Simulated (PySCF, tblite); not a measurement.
**C₆H₈FGa: geometry, infrared bands and NMR shifts**

Wanted: the infrared bands and NMR shifts of C₆H₈FGa (`C=C[CH2][Ga]([F])[C]#CC`), by calculation.

Computed with tblite 0.8.0 and PySCF 2.14.0, with density-fitted response routines of our own, on a single molecule in the gas phase. Atoms are numbered from 0 throughout.

## 1. The molecule as given

16 atoms, charge 0, multiplicity 1; geometry from: force field or distance geometry start.

Bonds of the start (Å): C0–C1 1.33, C1–C2 1.49, C2–Ga3 1.85, Ga3–F4 1.98, Ga3–C5 2.16, C5–C6 1.22, C6–C7 1.48, C0–H8 1.10, C0–H9 1.08, C1–H10 1.10, C2–H11 1.12, C2–H12 1.11, C7–H13 1.09, C7–H14 1.11, C7–H15 1.11.

## 2. Relaxing the molecule with GFN2-xTB

Job settings and geometry (Å):

```
{"job": {"kind": "relax", "xc": "GFN2-xTB", "basis": "xTB"}, "charge": 0, "multiplicity": 1}
C     -3.586100     0.502100     0.037800
C     -2.283700     0.500700    -0.241400
C     -1.614900    -0.828100    -0.359100
Ga    -0.251800    -1.084200     0.862000
F     -0.399400    -1.616600     2.760400
C      1.678800    -0.290400     0.307500
C      2.760800     0.180000    -0.017000
C      4.082900     0.726600    -0.407600
H     -4.036000    -0.499800     0.134300
H     -4.170000     1.406800     0.157900
H     -1.732700     1.443300    -0.348800
H     -2.367000    -1.593400    -0.033000
H     -1.282100    -1.022600    -1.401800
H      3.946000     1.783600    -0.644100
H      4.794600     0.639200     0.436400
H      4.452900     0.120900    -1.254900
```

Command:

```console
$ OMP_NUM_THREADS=1 python probes_run.py task.json out
```

The driver reads the jobs from task.json and runs them one after another.

Standard output:

```text
step      E/eV     max force
  0    -619.51207    5.134
  1    -619.95378    2.620
  2    -620.15968    2.719
  3    -620.22920    3.207
  4    -620.29516    0.906
  5    -620.33122    0.858
  6    -620.37777    0.890
  7    -620.41088    0.636
  8    -620.43171    0.647
  9    -620.45733    0.491
 10    -620.47217    0.344
 11    -620.48264    0.246
 12    -620.49097    0.249
 13    -620.49818    0.265
 14    -620.50305    0.191
 15    -620.50685    0.170
 16    -620.51059    0.203
 17    -620.51422    0.233
 18    -620.51698    0.156
 19    -620.51897    0.150
 20    -620.52053    0.123
 21    -620.52155    0.084
 22    -620.52205    0.048
 23    -620.52240    0.056
 24    -620.52285    0.072
 25    -620.52348    0.095
 26    -620.52412    0.079
 27    -620.52458    0.069
 28    -620.52494    0.068
 29    -620.52537    0.076
 30    -620.52591    0.085
 31    -620.52641    0.069
 32    -620.52682    0.071
 33    -620.52730    0.070
 34    -620.52802    0.121
 35    -620.52906    0.139
 36    -620.53028    0.110
 37    -620.53140    0.084
 38    -620.53230    0.069
 39    -620.53327    0.114
 40    -620.53450    0.121
 41    -620.53577    0.121
 42    -620.53690    0.107
 43    -620.53794    0.099
 44    -620.53880    0.114
 45    -620.53942    0.081
 46    -620.53995    0.079
 47    -620.54047    0.063
 48    -620.54119    0.077
 49    -620.54157    0.067
 50    -620.54253    0.101
 51    -620.54328    0.096
 52    -620.54407    0.077
 53    -620.54471    0.068
 54    -620.54516    0.082
 55    -620.54576    0.082
 56    -620.54634    0.069
 57    -620.54764    0.068
 58    -620.54803    0.052
 59    -620.54862    0.043
 60    -620.54890    0.067
 61    -620.54930    0.058
 62    -620.54976    0.051
 63    -620.55019    0.058
 64    -620.55063    0.088
 65    -620.55125    0.099
 66    -620.55203    0.134
 67    -620.55271    0.080
 68    -620.55308    0.037
 69    -620.55327    0.032
 70    -620.55343    0.051
 71    -620.55364    0.050
 72    -620.55390    0.054
 73    -620.55415    0.057
 74    -620.55439    0.055
 75    -620.55462    0.066
 76    -620.55488    0.058
 77    -620.55512    0.044
 78    -620.55532    0.046
 79    -620.55549    0.041
 80    -620.55568    0.071
 81    -620.55598    0.067
 82    -620.55653    0.091
 83    -620.55722    0.093
 84    -620.55779    0.076
 85    -620.55826    0.052
 86    -620.55867    0.051
 87    -620.55906    0.079
 88    -620.55937    0.051
 89    -620.55961    0.076
 90    -620.55975    0.064
 91    -620.55990    0.041
 92    -620.56002    0.028
 93    -620.56017    0.024
 94    -620.56024    0.020
 95    -620.56028    0.014
 96    -620.56030    0.009
```

Along the way: (not every step is listed)

```
step  energy from step 0 (eV)  largest force (eV/Å)
   0                   0.0000                5.1340
   1                  -0.4417                2.6198
   2                  -0.6476                2.7189
   3                  -0.7171                3.2068
   4                  -0.7831                0.9063
   5                  -0.8192                0.8582
   6                  -0.8657                0.8904
   7                  -0.8988                0.6355
   8                  -0.9196                0.6474
  16                  -0.9985                0.2031
  24                  -1.0108                0.0719
  32                  -1.0148                0.0712
  40                  -1.0224                0.1206
  48                  -1.0291                0.0771
  56                  -1.0343                0.0690
  64                  -1.0386                0.0882
  72                  -1.0418                0.0538
  80                  -1.0436                0.0712
  88                  -1.0473                0.0510
  91                  -1.0478                0.0405
  92                  -1.0480                0.0277
  93                  -1.0481                0.0245
  94                  -1.0482                0.0198
  95                  -1.0482                0.0144
  96                  -1.0482                0.0092
```

Distances of close pairs at the start and the end, largest changes first:

```
  bond  before (Å)  after (Å)  change (Å)
C2–Ga3       1.848      2.070      +0.222
Ga3–F4       1.977      1.763      -0.214
Ga3–C5       2.160      1.964      -0.196
 C6–C7       1.483      1.446      -0.037
C2–H11       1.121      1.094      -0.028
 C0–H8       1.103      1.078      -0.024
C2–H12       1.112      1.093      -0.019
C7–H14       1.107      1.089      -0.018
```

The next job starts from the end point, and lists it.

## 3. Harmonic vibrations with GFN2-xTB

Job settings and geometry (Å):

```
{"job": {"kind": "ir", "xc": "GFN2-xTB", "basis": "xTB"}, "charge": 0, "multiplicity": 1}
C     -3.644845     0.491370     0.351877
C     -2.590991     0.348946    -0.437184
C     -1.808479    -0.906288    -0.562198
Ga    -0.071011    -0.778846     0.556456
F     -0.254301    -1.273653     2.238645
C      1.764096    -0.186638     0.182832
C      2.896583     0.205075     0.016875
C      4.248919     0.670838    -0.196145
H     -4.005975    -0.319402     0.963758
H     -4.186110     1.420044     0.411740
H     -2.249145     1.183651    -1.041282
H     -2.358002    -1.755563    -0.146021
H     -1.532672    -1.104321    -1.600715
H      4.238639     1.731786    -0.443785
H      4.836936     0.522644     0.708590
H      4.708760     0.118348    -1.014853
```

Standard output:

```text
mode    cm-1     km/mol
  1     -31.3      0.05
  2     -22.9      0.71
  3      38.7      1.44
  4      46.2      0.88
  5      75.5      3.55
  6     113.4      5.13
  7     133.2     13.97
  8     175.2     33.72
  9     196.2     20.28
 10     304.8      1.22
 11     306.3      4.16
 12     331.6     18.47
 13     397.4     42.60
 14     445.5     65.47
 15     468.1     57.05
 16     654.5      5.84
 17     693.3     45.38
 18     879.6     21.25
 19     939.0      6.16
 20    1000.0     12.08
 21    1011.1      8.68
 22    1011.9      8.76
 23    1020.9     13.16
 24    1038.7      0.42
 25    1080.0     17.64
 26    1164.6     14.26
 27    1286.9      2.57
 28    1376.9      1.89
 29    1383.3      0.46
 30    1416.1      5.47
 31    1441.7      8.01
 32    1442.9      8.87
 33    1686.0     21.40
 34    2263.0    179.92
 35    2922.4      9.71
 36    2934.5     20.58
 37    3009.7     13.98
 38    3011.5     14.19
 39    3015.5     38.81
 40    3016.7     17.67
 41    3096.2     14.92
 42    3128.8     38.53
```

The strongest bands and the atoms that carry them (share of the mass-weighted mode):

```
cm⁻¹  km/mol                                 atoms
 175    33.7            C5 42 %, F4 16 %, Ga3 11 %
 397    42.6  C1 16 %, Ga3 15 %, C0 14 %, H11 12 %
 446    65.5                     F4 56 %, Ga3 21 %
 468    57.0            C2 27 %, Ga3 20 %, F4 19 %
 693    45.4           H12 35 %, H11 27 %, C2 27 %
2263   179.9                      C6 56 %, C5 43 %
3016    38.8                              H10 92 %
3129    38.5                      H9 67 %, H8 23 %
```

## 4. Shielding tensors: PBE0/pcSseg-1

Same as in step 3 but for these lines:

```diff
@@ -1,2 +1,2 @@
-{"job": {"kind": "ir", "xc": "GFN2-xTB", "basis": "xTB"}, "charge": 0, "multiplicity": 1}
+{"job": {"kind": "nmr", "xc": "PBE0", "basis": "pcSseg-1"}, "charge": 0, "multiplicity": 1}
 C     -3.644845     0.491370     0.351877
```

With the program's defaults for keys left out, this is: GIAO PBE0/pcSseg-1 NMR shielding, non-relativistic, gas phase.

Standard output:

```text
coarse grid: 63576 points
cycle   1  E = -2257.0508038665  dE =  1.644e-01  |g| = 1.245e+00  |ddm| = 4.107e+00
cycle   2  E = -2256.7458700655  dE =  3.049e-01  |g| = 1.890e+00  |ddm| = 2.135e+00
cycle   3  E = -2257.2306168967  dE = -4.847e-01  |g| = 3.048e-01  |ddm| = 1.394e+00
cycle   4  E = -2257.2451276000  dE = -1.451e-02  |g| = 8.795e-02  |ddm| = 2.403e-01
cycle   5  E = -2257.2460035316  dE = -8.759e-04  |g| = 3.723e-02  |ddm| = 7.562e-02
cycle   6  E = -2257.2463235703  dE = -3.200e-04  |g| = 1.044e-02  |ddm| = 3.011e-02
cycle   7  E = -2257.2463473199  dE = -2.375e-05  |g| = 2.949e-03  |ddm| = 9.598e-03
cycle   8  E = -2257.2463491650  dE = -1.845e-06  |g| = 8.514e-04  |ddm| = 2.746e-03
final grid: 135120 points
cycle   9  E = -2257.2463329210  dE =  2.868e-07  |g| = 1.463e-03  |ddm| = 2.395e-03
cycle  10  E = -2257.2463318626  dE =  1.058e-06  |g| = 2.516e-03  |ddm| = 3.201e-03
cycle  11  E = -2257.2463334531  dE = -1.591e-06  |g| = 1.138e-04  |ddm| = 1.987e-03
cycle  12  E = -2257.2463334554  dE = -2.289e-09  |g| = 1.605e-05  |ddm| = 9.664e-05
cycle  13  E = -2257.2463334555  dE = -5.366e-11  |g| = 6.913e-06  |ddm| = 1.825e-05
converged SCF energy = -2257.2463334555

GIAO shielding tensors (ppm)
atom      isotropic    diamagn.    paramagn.     s11        s22        s33       span
  0 C       64.778     252.026    -187.248    -48.725     85.731    157.329    206.055
  1 C       48.156     255.683    -207.527    -72.839     54.464    162.842    235.681
  2 C      154.146     253.814     -99.668    125.626    161.857    174.957     49.331
  3 Ga    1487.233    2641.264   -1154.032   1296.459   1415.579   1749.661    453.202
  4 F      294.268     478.559    -184.290    139.452    348.613    394.739    255.287
  5 C       97.925     265.560    -167.635     11.269     13.056    269.450    258.181
  6 C       76.965     273.885    -196.920    -27.371    -19.542    277.807    305.179
  7 C      181.255     251.449     -70.194    172.342    173.086    198.338     25.996
  8 H       26.122      30.301      -4.178     22.386     25.453     30.527      8.142
  9 H       26.436      28.558      -2.123     23.203     25.498     30.605      7.402
 10 H       25.479      32.377      -6.899     23.275     24.512     28.649      5.374
 11 H       29.147      31.420      -2.273     25.589     27.943     33.908      8.319
 12 H       29.367      31.722      -2.355     25.436     28.050     34.614      9.178
 13 H       29.663      29.433       0.230     24.584     28.035     36.369     11.785
 14 H       29.630      26.225       3.406     24.412     27.979     36.500     12.088
 15 H       29.669      27.285       2.384     24.618     27.933     36.456     11.838
```

It took 40 s on 1 thread of Arm Neoverse V1, shared host; peak memory 1.1 GiB.

The references, computed at this level on geometries of the same kind, shield at (ppm): 1H TMS 31.72, 13C TMS 186.9, 19F CFCl3 170.9. Their shielding less the atom's gives the shift. The references are single molecules in the gas phase, so shifts against H2O, NH3, PH3, H3PO4 or CFCl3 are not on the usual liquid scales and can be off by tens of ppm. Atoms listed in one row are averaged.

```
        atoms                                  environment  σ (ppm)  δ (ppm)
           C1                                    alkene CH     48.2    138.8
           C0                         terminal =CH2 carbon     64.8    122.1
           C6                                alkyne carbon     77.0    110.0
           C5                                alkyne carbon     97.9     89.0
           C2                 allylic sp3 CH2 bonded to Ga    154.1     32.8
           C7                    propargylic methyl carbon    181.3      5.7
          H10                     hydrogen on an alkene CH    25.48     6.24
           H8           hydrogen on a terminal =CH2 carbon    26.12     5.59
           H9           hydrogen on a terminal =CH2 carbon    26.44     5.28
     H11, H12  hydrogen on an allylic sp3 CH2 bonded to Ga    29.26     2.46
H13, H14, H15      hydrogen on a propargylic methyl carbon    29.65     2.06
          Ga3                          Ga bonded to 2 C, F     1487        –
           F4                        fluorine bonded to Ga    294.3   -123.3
```

The run also stored atomic charges by several schemes (e):

```
atoms  Mulliken    IAO  Hirshfeld  ESP fit
   C0     -0.14  -0.33      -0.11    -0.59
   C1     -0.26  -0.13      -0.05     0.23
   C2     -0.50  -0.52      -0.16    -0.81
  Ga3      1.08   1.03       0.58     1.13
   F4     -0.50  -0.54      -0.32    -0.47
   C5     -0.49  -0.38      -0.24    -0.77
   C6     -0.14   0.01      -0.03     0.37
   C7     -0.15  -0.44      -0.09    -0.56
```

Mayer bond orders: C0–C1 1.95, C1–C2 1.05, C2–Ga3 0.85, Ga3–F4 0.84, Ga3–C5 0.85, C5–C6 2.61, C6–C7 1.16.

## 5. Summary of results

| quantity | value |
| --- | --- |
| strongest single infrared mode (GFN2-xTB) | 2263 cm⁻¹, 180 km/mol |
| zero-point energy (GFN2-xTB) | 71.4 kcal/mol |
| 13C shifts against TMS (PBE0/pcSseg-1) | 138.8, 122.1, 110.0, 89.0, 32.8, 5.7 ppm |
| 1H shifts against TMS (PBE0/pcSseg-1, means over atoms taken as alike) | 6.24, 5.59, 5.28, 2.46, 2.06 ppm |
| 19F shifts against CFCl3 (PBE0/pcSseg-1) | -123.3 ppm |
| shieldings of Ga (PBE0/pcSseg-1) | Ga3 1487.2 ppm |

What this shows: Over 96 steps the energy fell by 1.048 eV; of the close pairs, C2–Ga3 changed most, 1.848 to 2.070 Å. The lowest mode is imaginary (31i cm⁻¹), so the xTB geometry is not a minimum. The strongest single mode, at 2263 cm⁻¹, moves mainly C6 and C5. GFN2-xTB is a fitted tight-binding method: band positions and strengths are rough. Its intensities can rank the bands wrongly. The most deshielded carbon is C1 (alkene CH), at 138.8 ppm: the olefinic region. H10 (hydrogen on an alkene CH) lies farthest downfield among hydrogen, at 6.24 ppm; olefinic region. At PBE0/pcSseg-1: The largest span, 453 ppm, is at Ga3, where the paramagnetic term is -1154 ppm. Spin-orbit coupling is left out, which matters for shieldings and couplings at and beside the heavy atoms.
